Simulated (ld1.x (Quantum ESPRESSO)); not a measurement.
# A TM potential for Nd, from input to tests

Task: generate the file, and judge it by its errors in other configurations, its logarithmic derivatives, its ghosts and its cutoff.

Program: ld1.x (Quantum ESPRESSO) 7.5. Reference atom: PBE, scalar-relativistic, spherical and spin-unpolarised. All values are calculated.

## Step 1: The atom and the settings

Typed settings, in words:

| Quantity | Value |
| --- | --- |
| element | neodymium (Nd, Z = 60) |
| type | norm-conserving Troullier–Martins (Kleinman–Bylander form) |
| frozen core | [Xe] |
| valence charge | 6 |
| reference configuration | 4f4 5d0 6s2 6p0 |
| partial waves | 6s (bound): rc 3.30 bohr; 6p (bound, empty): rc 3.45 bohr; 4f (bound): rc 1.30 bohr; 5d (bound, empty): rc 3.85 bohr |
| local potential | the d channel |
| core correction | a·sin(br)/r model core inside 1.05 bohr |

The nodes and maxima of the atom's own shells, from an earlier all-electron run, set the scale for the radii.

All-electron outer shells of the reference configuration (PBE, scalar-relativistic, ld1.x):

| shell | level (eV) | outermost node (bohr) | outermost maximum (bohr) |
| --- | --- | --- | --- |
| 5s | -40.46 | 0.72 | 1.32 |
| 5p | -22.09 | 0.77 | 1.50 |
| 6s | -3.50 | 1.77 | 3.78 |
| 5d | -1.92 | 0.88 | 2.24 |
| 4f | -1.75 | – | 0.67 |
| 6p | -1.23 | 2.14 | 5.04 |

## Step 2: The generation run

Input file Nd.in:

```
 &input
   title='Nd', zed=60., rel=1, dft='PBE', iswitch=3,
   config='[Xe] 4f4 5d0 6s2 6p0',
   nld=4, rlderiv=4.20, eminld=-2.0, emaxld=5.0, deld=0.02
 /
 &inputp
   pseudotype=2, tm=.true., lloc=2,
   nlcc=.true., rcore=1.05,
   file_pseudopw='Nd.UPF', file_wfcaegen='ae.wfc', file_wfcncgen='nc.wfc', file_beta='beta', file_chi='chi'
 /
4
6S  1  0   2.00   0.00  3.30  3.30  0.0
6P  2  1   0.00   0.00  3.45  3.45  0.0
4F  4  3   4.00   0.00  1.30  1.30  0.0
5D  3  2   0.00   0.00  3.85  3.85  0.0
 &test
   configts(1)='4f4 5d0 6s2 6p0'
 /
```

On the command line:

```console
$ ld1.x < Nd.in > Nd.out
```

Output in Nd.out (without the banner and most projector matrices):

```text
     Program LD1 v.7.5
     --------------------------- All-electron run ----------------------------

     Nd
     scalar relativistic calculation

     atomic number is 60.00
     dft =PBE   lsd =0 sic =0 latt =0  beta=0.20 tr2=1.0E-14
     Exchange-correlation= PBE
                           (   1   4   3   4   0   0   0)
     mesh =1257 r(mesh) = 100.04854 a.u. xmin = -7.00 dx = 0.01250
     1 Ry =  13.60569312 eV, c = 137.03599908

     n l     nl                  e(Ry)          e(Ha)          e(eV)
     1 0     1S 1( 2.00)     -3190.1189     -1595.0594    -43403.7785
     2 0     2S 1( 2.00)      -515.9784      -257.9892     -7020.2431
     2 1     2P 1( 6.00)      -461.2298      -230.6149     -6275.3515
     3 0     3S 1( 2.00)      -111.9436       -55.9718     -1523.0700
     3 1     3P 1( 6.00)       -94.6801       -47.3401     -1288.1884
     4 0     4S 1( 2.00)       -22.2614       -11.1307      -302.8824
     4 1     4P 1( 6.00)       -16.6084        -8.3042      -225.9694
     3 2     3D 1(10.00)       -70.7413       -35.3706      -962.4844
     5 0     5S 1( 2.00)        -2.9740        -1.4870       -40.4628
     5 1     5P 1( 6.00)        -1.6235        -0.8117       -22.0885
     4 2     4D 1(10.00)        -8.5754        -4.2877      -116.6739
     4 3     4F 1( 4.00)        -0.1287        -0.0644        -1.7511
     5 2     5D 1( 0.00)        -0.1409        -0.0705        -1.9173
     6 0     6S 1( 2.00)        -0.2574        -0.1287        -3.5017
     6 1     6P 1( 0.00)        -0.0905        -0.0453        -1.2318

     final scf error:  2.1E-15 reached in  33 iterations

     Etot =  -19247.976098 Ry,   -9623.988049 Ha, -261882.056035 eV

     Ekin =   20487.125564 Ry,   10243.562782 Ha,  278741.543394 eV
     Encl =  -46749.361189 Ry,  -23374.680594 Ha, -636057.462031 eV
     Eh   =    7458.516287 Ry,    3729.258143 Ha,  101478.283748 eV
     Exc  =    -444.256760 Ry,    -222.128380 Ha,   -6044.421145 eV

     normalization and overlap integrals

     s(1S/1S) =  1.000000  <r> =   0.0236  <r2> =    0.0008  r(max) =   0.0151
     s(2S/2S) =  1.000000  <r> =   0.1010  <r2> =    0.0120  r(max) =   0.0857
     s(2P/2P) =  1.000000  <r> =   0.0888  <r2> =    0.0096  r(max) =   0.0693
     s(3S/3S) =  1.000000  <r> =   0.2663  <r2> =    0.0810  r(max) =   0.2449
     s(3P/3P) =  1.000000  <r> =   0.2645  <r2> =    0.0811  r(max) =   0.2389
     s(4S/4S) =  1.000000  <r> =   0.6073  <r2> =    0.4161  r(max) =   0.5659
     s(4P/4P) =  1.000000  <r> =   0.6431  <r2> =    0.4703  r(max) =   0.5875
     s(3D/3D) =  1.000000  <r> =   0.2417  <r2> =    0.0688  r(max) =   0.1956
     s(5S/5S) =  1.000000  <r> =   1.4729  <r2> =    2.4409  r(max) =   1.3240
     s(5P/5P) =  1.000000  <r> =   1.7289  <r2> =    3.3995  r(max) =   1.5003
     s(4D/4D) =  1.000000  <r> =   0.7070  <r2> =    0.5802  r(max) =   0.6176
     s(4F/4F) =  1.000001  <r> =   1.1296  <r2> =    1.8440  r(max) =   0.6657
     s(5D/5D) =  1.000000  <r> =   3.3226  <r2> =   13.7749  r(max) =   2.2382
     s(6S/6S) =  1.000000  <r> =   4.4360  <r2> =   22.3352  r(max) =   3.7835
     s(6P/6P) =  1.000000  <r> =   6.1391  <r2> =   43.2793  r(max) =   5.0438

     ------------------------ End of All-electron run ------------------------

     --------------------- Generating NC pseudopotential ---------------------

      Generating local pot.: lloc=2, matching radius rcloc =   3.8500

      Computing core charge for nlcc:

       r > 1.06 : true rho core
       r < 1.06 : rho core = a sin(br)/r    a=  15.69  b=   2.31

      Integrated core pseudo-charge :  15.83

      Wfc   6S  rcut= 3.339  Using Troullier-Martins method

      Wfc   6P  rcut= 3.423  Using Troullier-Martins method

      Wfc   4F  rcut= 1.291  Using Troullier-Martins method

     ------------------- End of pseudopotential generation -------------------

     [... the all-electron block is printed once more ...]


     Computing logarithmic derivative in   4.20774
     Computing logarithmic derivative in   4.20774
     Computing the partial wave expansion
     R is outside the sphere for l=    0 j= 0.00
     R is outside the sphere for l=    1 j= 0.00
       no projector for channel:   2
     R is outside the sphere for l=    3 j= 0.00

     ---------------------- Testing the pseudopotential ----------------------

     Nd
     scalar relativistic calculation

     atomic number is 60.00   valence charge is  6.00
     dft =PBE   lsd =0 sic =0 latt =0  beta=0.20 tr2=1.0E-14
     mesh =1257 r(mesh) = 100.04854 xmin = -7.00 dx = 0.01250

     n l     nl             e AE (Ry)        e PS (Ry)    De AE-PS (Ry)
     4 3     4F   1( 4.00)       -0.12871       -0.12868       -0.00003
     3 2     5D   1( 0.00)       -0.14092       -0.14092       -0.00000
     1 0     6S   1( 2.00)       -0.25737       -0.25737        0.00000
     2 1     6P   1( 0.00)       -0.09054       -0.09054       -0.00000

     eps = 4.0E-15  iter =  9

     Etot =  -19247.976098 Ry,   -9623.988049 Ha, -261882.056035 eV
     Etotps =   -41.089662 Ry,     -20.544831 Ha,    -559.053330 eV

     Ekin =      87.681652 Ry,      43.840826 Ha,    1192.969644 eV
     Encl =     -44.841809 Ry,     -22.420904 Ha,    -610.103887 eV
     Ehrt =      18.155654 Ry,       9.077827 Ha,     247.020252 eV
     Ecxc =     -31.374472 Ry,     -15.687236 Ha,    -426.871433 eV
     (Ecc =     -22.365328 Ry,     -11.182664 Ha,    -304.295785 eV)
     Epseu=     -70.710687 Ry,     -35.355343 Ha,    -962.067907 eV

     ---------------------- End of pseudopotential test ----------------------
```

Wall time 3.5 s (1 thread of Intel Xeon Platinum 8488C, shared host). (Generation and the later configuration tests together.)

All-electron and pseudo partial waves u(r) = r·R(r), from the program's wave files:

```
r (bohr)    6s AE   6s PS
   0.192  -0.1032  0.0108
   0.385   0.1093  0.0223
   0.578   0.1107  0.0350
   0.770  -0.0665  0.0495
   0.962  -0.2042  0.0666
   1.155  -0.2468  0.0872
   1.348  -0.2106  0.1121
   1.540  -0.1274  0.1420
   1.732  -0.0232  0.1774
   1.925   0.0848  0.2188
   2.118   0.1857  0.2652
   2.310   0.2738  0.3148
   2.502   0.3477  0.3651
   2.695   0.4076  0.4132
   2.888   0.4541  0.4552
   3.080   0.4886  0.4887
   3.272   0.5129  0.5129
   3.465   0.5284  0.5284
   3.658   0.5363  0.5363
   3.850   0.5376  0.5376
   4.043   0.5334  0.5334
   4.235   0.5245  0.5245
   4.428   0.5116  0.5116
   4.620   0.4957  0.4957
   4.812   0.4773  0.4773
   5.005   0.4571  0.4571
```

## Step 3: Testing the new file in other configurations

Input file Nd.test.in:

```
 &input
   title='Nd', zed=60., rel=1, dft='PBE', iswitch=2,
   config='[Xe] 4f4 5d0 6s2 6p0'
 /
 &test
   file_pseudo='Nd.UPF', nconf=8,
   configts(1)='4f4 5d0 6s2 6p0',
   configts(2)='4f4 5d0 6s1 6p0',
   configts(3)='4f4 5d0 6s0 6p0',
   configts(4)='4f3 5d0 6s0 6p0',
   configts(5)='4f4 5d0 6s1.5 6p0',
   configts(6)='4f3 5d1 6s2 6p0',
   configts(7)='4f3 5d1 6s1 6p0',
   configts(8)='4f4 5d0.5 6s1.5 6p0'
 /
```

On the command line:

```console
$ ld1.x < Nd.test.in > Nd.test.out
```

Nd.test.out, the pseudopotential blocks, each with the warnings that came before it:

```text
     ---------------------- Testing the pseudopotential ----------------------

     Nd
     scalar relativistic calculation

     atomic number is 60.00   valence charge is  6.00
     dft =PBE   lsd =0 sic =0 latt =0  beta=0.20 tr2=1.0E-14
     mesh =1257 r(mesh) = 100.04854 xmin = -7.00 dx = 0.01250

     n l     nl             e AE (Ry)        e PS (Ry)    De AE-PS (Ry)
     4 3     4F   1( 4.00)       -0.12871       -0.12868       -0.00003
     3 2     5D   1( 0.00)       -0.14092       -0.14092        0.00000
     1 0     6S   1( 2.00)       -0.25737       -0.25737        0.00000
     2 1     6P   1( 0.00)       -0.09054       -0.09054       -0.00000

     eps = 3.0E-15  iter =  9

     Etot =  -19247.976098 Ry,   -9623.988049 Ha, -261882.056035 eV
     Etotps =   -41.089663 Ry,     -20.544831 Ha,    -559.053343 eV

     Ekin =      87.681650 Ry,      43.840825 Ha,    1192.969621 eV
     Encl =     -44.841809 Ry,     -22.420904 Ha,    -610.103891 eV
     Ehrt =      18.155654 Ry,       9.077827 Ha,     247.020255 eV
     Ecxc =     -31.374472 Ry,     -15.687236 Ha,    -426.871433 eV
     (Ecc =     -22.365328 Ry,     -11.182664 Ha,    -304.295785 eV)
     Epseu=     -70.710686 Ry,     -35.355343 Ha,    -962.067895 eV

     ---------------------- End of pseudopotential test ----------------------

     Warning: n=2, l=1 expected 0 nodes, found 1
     ---------------------- Testing the pseudopotential ----------------------

     Nd
     [...]
     n l     nl             e AE (Ry)        e PS (Ry)    De AE-PS (Ry)
     4 3     4F   1( 4.00)       -0.56207       -0.56128       -0.00079
     3 2     5D   1( 0.00)       -0.53759       -0.53960        0.00201
     1 0     6S   1( 1.00)       -0.60255       -0.60413        0.00157
     2 1     6P   1( 0.00)       -0.38499       -0.41621        0.03122  !

     eps = 5.4E-15  iter =  7

     Etot =  -19247.549946 Ry,   -9623.774973 Ha, -261876.257938 eV
     Etotps =   -40.662749 Ry,     -20.331374 Ha,    -553.244882 eV
     dEtot_ae =       0.426152 Ry
     dEtot_ps =       0.426914 Ry,   Delta E=      -0.000762 Ry

     [...]
     ---------------------- End of pseudopotential test ----------------------

     BEWARE! Errors in PS-KS equations
     Warning: n=1, l=0 expected 0 nodes, found 1
     ---------------------- Testing the pseudopotential ----------------------

     Nd
     [...]
     n l     nl             e AE (Ry)        e PS (Ry)    De AE-PS (Ry)
     4 3     4F   1( 4.00)       -1.07123       -1.07278        0.00155
     3 2     5D   1( 0.00)       -0.99726       -1.00516        0.00790  !
     1 0     6S   1( 0.00)       -0.98448       -1.01807        0.03359  !
     2 1     6P   1( 0.00)       -0.70745       -0.70745        0.00000

     eps = 4.3E-15  iter =  6

     Etot =  -19246.757139 Ry,   -9623.378569 Ha, -261865.471244 eV
     Etotps =   -39.866147 Ry,     -19.933074 Ha,    -542.406568 eV
     dEtot_ae =       1.218960 Ry
     dEtot_ps =       1.223515 Ry,   Delta E=      -0.004556 Ry

     [...]
     ---------------------- End of pseudopotential test ----------------------

     Warning: n=4, l=3 expected 0 nodes, found 1
     ---------------------- Testing the pseudopotential ----------------------

     Nd
     [...]
     n l     nl             e AE (Ry)        e PS (Ry)    De AE-PS (Ry)
     4 3     4F   1( 3.00)       -2.26253       -2.51977        0.25724  !
     3 2     5D   1( 0.00)       -1.77290       -1.84533        0.07243  !
     1 0     6S   1( 0.00)       -1.56798       -1.56798        0.00000
     2 1     6P   1( 0.00)       -1.21126       -1.21126        0.00000

     eps = 2.7E-16  iter =  7

     Etot =  -19245.107187 Ry,   -9622.553593 Ha, -261843.022501 eV
     Etotps =   -38.102089 Ry,     -19.051044 Ha,    -518.405325 eV
     dEtot_ae =       2.868912 Ry
     dEtot_ps =       2.987574 Ry,   Delta E=      -0.118662 Ry

     [...]
     ---------------------- End of pseudopotential test ----------------------

     BEWARE! Errors in PS-KS equations
     ---------------------- Testing the pseudopotential ----------------------

     Nd
     [...]
     n l     nl             e AE (Ry)        e PS (Ry)    De AE-PS (Ry)
     4 3     4F   1( 4.00)       -0.33488       -0.33414       -0.00074
     3 2     5D   1( 0.00)       -0.33034       -0.33095        0.00061
     1 0     6S   1( 1.50)       -0.42454       -0.42502        0.00049
     2 1     6P   1( 0.00)       -0.23197       -0.23401        0.00204

     eps = 8.4E-15  iter =  9

     Etot =  -19247.806210 Ry,   -9623.903105 Ha, -261879.744587 eV
     Etotps =   -40.919590 Ry,     -20.459795 Ha,    -556.739378 eV
     dEtot_ae =       0.169888 Ry
     dEtot_ps =       0.170073 Ry,   Delta E=      -0.000185 Ry

     [...]
     ---------------------- End of pseudopotential test ----------------------

     BEWARE! Errors in PS-KS equations
     Warning: n=3, l=2 expected 0 nodes, found 1
     ---------------------- Testing the pseudopotential ----------------------

     Nd
     [...]
     n l     nl             e AE (Ry)        e PS (Ry)    De AE-PS (Ry)
     4 3     4F   1( 3.00)       -0.50746       -0.50746        0.00000
     3 2     5D   1( 1.00)       -0.21491       -0.21824        0.00333
     1 0     6S   1( 2.00)       -0.28436       -0.28436        0.00000
     2 1     6P   1( 0.00)       -0.09861       -0.09861        0.00000

     eps = 9.6E-30  iter =  6

     Etot =  -19247.841079 Ry,   -9623.920540 Ha, -261880.219007 eV
     Etotps =   -24.674666 Ry,     -12.337333 Ha,    -335.715928 eV
     dEtot_ae =       0.135019 Ry
     dEtot_ps =      16.414997 Ry,   Delta E=     -16.279978 Ry

     [...]
     ---------------------- End of pseudopotential test ----------------------

     BEWARE! Errors in PS-KS equations
     ---------------------- Testing the pseudopotential ----------------------

     Nd
     [...]
     n l     nl             e AE (Ry)        e PS (Ry)    De AE-PS (Ry)
     4 3     4F   1( 3.00)       -0.95286       -0.30813       -0.64473  !
     3 2     5D   1( 1.00)       -0.63002       -0.36157       -0.26845  !
     1 0     6S   1( 1.00)       -0.64383       -0.77644        0.13260  !
     2 1     6P   1( 0.00)       -0.40848       -0.40848        0.00000

     eps = 6.4E-15  iter = 54

     Etot =  -19247.380659 Ry,   -9623.690329 Ha, -261873.954664 eV
     Etotps =   -24.427718 Ry,     -12.213859 Ha,    -332.356029 eV
     dEtot_ae =       0.595440 Ry
     dEtot_ps =      16.661945 Ry,   Delta E=     -16.066505 Ry

     [...]
     ---------------------- End of pseudopotential test ----------------------

     BEWARE! Errors in PS-KS equations
     ---------------------- Testing the pseudopotential ----------------------

     Nd
     [...]
     n l     nl             e AE (Ry)        e PS (Ry)    De AE-PS (Ry)
     4 3     4F   1( 4.00)       -0.08461       -0.07717       -0.00744  !
     3 2     5D   1( 0.50)       -0.11447       -0.11323       -0.00124
     1 0     6S   1( 1.50)       -0.24048       -0.24084        0.00037
     2 1     6P   1( 0.00)       -0.08205       -0.08279        0.00074

     eps = 5.8E-15  iter = 10

     Etot =  -19247.915433 Ry,   -9623.957716 Ha, -261881.230634 eV
     Etotps =   -41.028487 Ry,     -20.514243 Ha,    -558.220998 eV
     dEtot_ae =       0.060666 Ry
     dEtot_ps =       0.061176 Ry,   Delta E=      -0.000510 Ry

     [...]
     ---------------------- End of pseudopotential test ----------------------
```

5 tests gave no usable energy difference (4f4 5d0 6s0 6p0; 4f4 5d0 6s1.5 6p0; 4f3 5d1 6s2 6p0; 4f3 5d1 6s1 6p0; others).

Energies count from the reference configuration 4f4 5d0 6s2 6p0; the error is all-electron less pseudo. A star marks tests that logged a warning.

```tsv
valence configuration	charge	ΔE all-electron (eV)	error AE − PS (meV)
4f4 5d0 6s1 6p0 *	+1	5.798	-10
4f3 5d0 6s0 6p0 *	+3	39.034	-1614
```

## Step 4: Does it scatter like the atom?

Taken from the files of the generation run. The phase is arctan(r·u′/u) with u = r·R, unwrapped, with energies in Ry. A pole is an energy at which the radial function vanishes at the test radius. The pseudo phase is shifted by a multiple of π to meet the all-electron one at the reference energy. Levels narrower than the energy grid can be missing from the poles. The last column is the largest difference on the grid between −1 and +1 Ry.

| channel | radius (bohr) | reference (Ry) | poles AE | poles PS | window around the reference with phases within 0.05 rad (Ry) | largest difference near zero (rad) |
| --- | --- | --- | --- | --- | --- | --- |
| s | 4.21 | -0.26 | 0.52, 4.00 | -1.05, 0.51, 3.13 | -1.0 to 1.4 | 0.006 |
| p | 4.21 | -0.09 | -1.61, 1.18, 4.87 | 0.04, 1.52, 4.75 | -1.5 to 0.0 | 3.069 |
| d | 4.21 | -0.14 | 0.08, 2.46 | 0.09, 2.56 | below 0.8 | 0.101 |
| f | 4.21 | -0.13 | -0.12, 1.70, 4.46 | -0.12, 1.74, 4.92 | below 0.6 | 0.075 |

Phases (rad) along the scan:

```
E (Ry)    p AE     p PS    d AE    d PS
 -2.00   1.377   -1.755   1.398   1.398
 -1.52  -1.734   -1.787   1.370   1.371
 -1.04  -1.825   -1.843   1.320   1.321
 -0.56  -1.949   -1.967   1.181   1.183
 -0.08  -2.503   -2.503  -1.226  -1.225
  0.40  -4.311   -7.288  -1.790  -1.779
  0.88  -4.636   -7.705  -2.332  -2.231
  1.36  -4.749   -7.827  -4.253  -4.146
  1.84  -4.843   -7.900  -4.586  -4.560
  2.32  -5.015   -7.976  -4.691  -4.675
  2.80  -6.162   -8.130  -4.759  -4.745
  3.28  -7.553   -9.521  -4.835  -4.817
  3.76  -7.731  -10.784  -4.993  -4.954
  4.24  -7.801  -10.927  -6.249  -5.928
  4.72  -7.843  -10.992  -7.583  -7.570
```

## Step 5: Cutoff and ghost test in a Bessel basis

A separate test, outside the generator: the pseudo-atom's Hamiltonian at the reference potential is diagonalised in spherical Bessel functions j_l(qr) that vanish at 20 bohr, with q² up to the cutoff.

All-electron valence levels (Ry): 6s -0.2574, 6p -0.0905, 4f -0.1287, 5d -0.1409. The lowest levels of each channel (Ry) by cutoff; the last column sums, over occupied levels, occupation times the distance from the level at 400 Ry. A positive value at high cutoff is not a bound level.

```
cutoff (Ry)     s #1     s #2     p #1     f #1     d #1  Σ f·Δε (mRy)
          8  -1.0231  -0.2572  -0.0896   0.0890  -0.1319         871.1
         21  -1.0485  -0.2574  -0.0904   0.0890  -0.1409         870.7
         50  -1.0486  -0.2574  -0.0905   0.0890  -0.1409         870.7
         90  -1.0486  -0.2574  -0.0905   0.0889  -0.1409         870.4
        180  -1.0486  -0.2574  -0.0905  -0.1215  -0.1409          28.8
        200  -1.0486  -0.2574  -0.0905  -0.1273  -0.1409           5.7
        260  -1.0486  -0.2574  -0.0905  -0.1285  -0.1409           1.0
        350  -1.0486  -0.2574  -0.0905  -0.1287  -0.1409           0.2
        400  -1.0486  -0.2574  -0.0905  -0.1287  -0.1409           0.0
```

The sum stays within 10 mRy from 200 Ry and within 1 mRy from 260 Ry. The sum leaves out empty levels, which can need more. Ghost test: ghost state, bound below the all-electron valence or empty levels of the same l: s at -14.3 eV.

## Step 6: Results

```
                                                quantity                                                                              value
               cutoffs for 10 and 1 mRy, occupied levels                                                                  200 Ry and 260 Ry
                                            bound ghosts                                                                     s at -14.27 eV
                            largest test error (AE − PS)  -1614 meV, for 4f3 5d0 6s0 6p0 (one of 7 tests with a warning) (5 tests unsolved)
largest phase difference near zero energy, channels read                                                                          3.069 rad
```

In words: A bound ghost (s) makes it unfit for use: electrons can fall into a state that the atom doesn't have. The worst unpolarised test, 4f3 5d0 6s0 6p0, is off by 1614 meV on 39.0 eV; by total energies transferability rates as poor. Of the tests 5 gave no usable energy difference, which is a warning in itself. It counts as very hard, with 200 Ry needed at the looser tolerance. The slowest occupied level is 4f: taken alone it needs 230 Ry to come within 1 mRy, against 8 Ry for 6s. Near zero energy the largest phase difference among the channels read is 3.07 rad, in the p channel. A step near π is an extra or missing state, not a misfit of shape. The pseudo curves have poles with no partner nearby in the atom's: s at -1.05 Ry, p at 0.04 Ry. At positive energy that is a spurious or a displaced resonance. All of this concerns the isolated atom, not yet a solid.
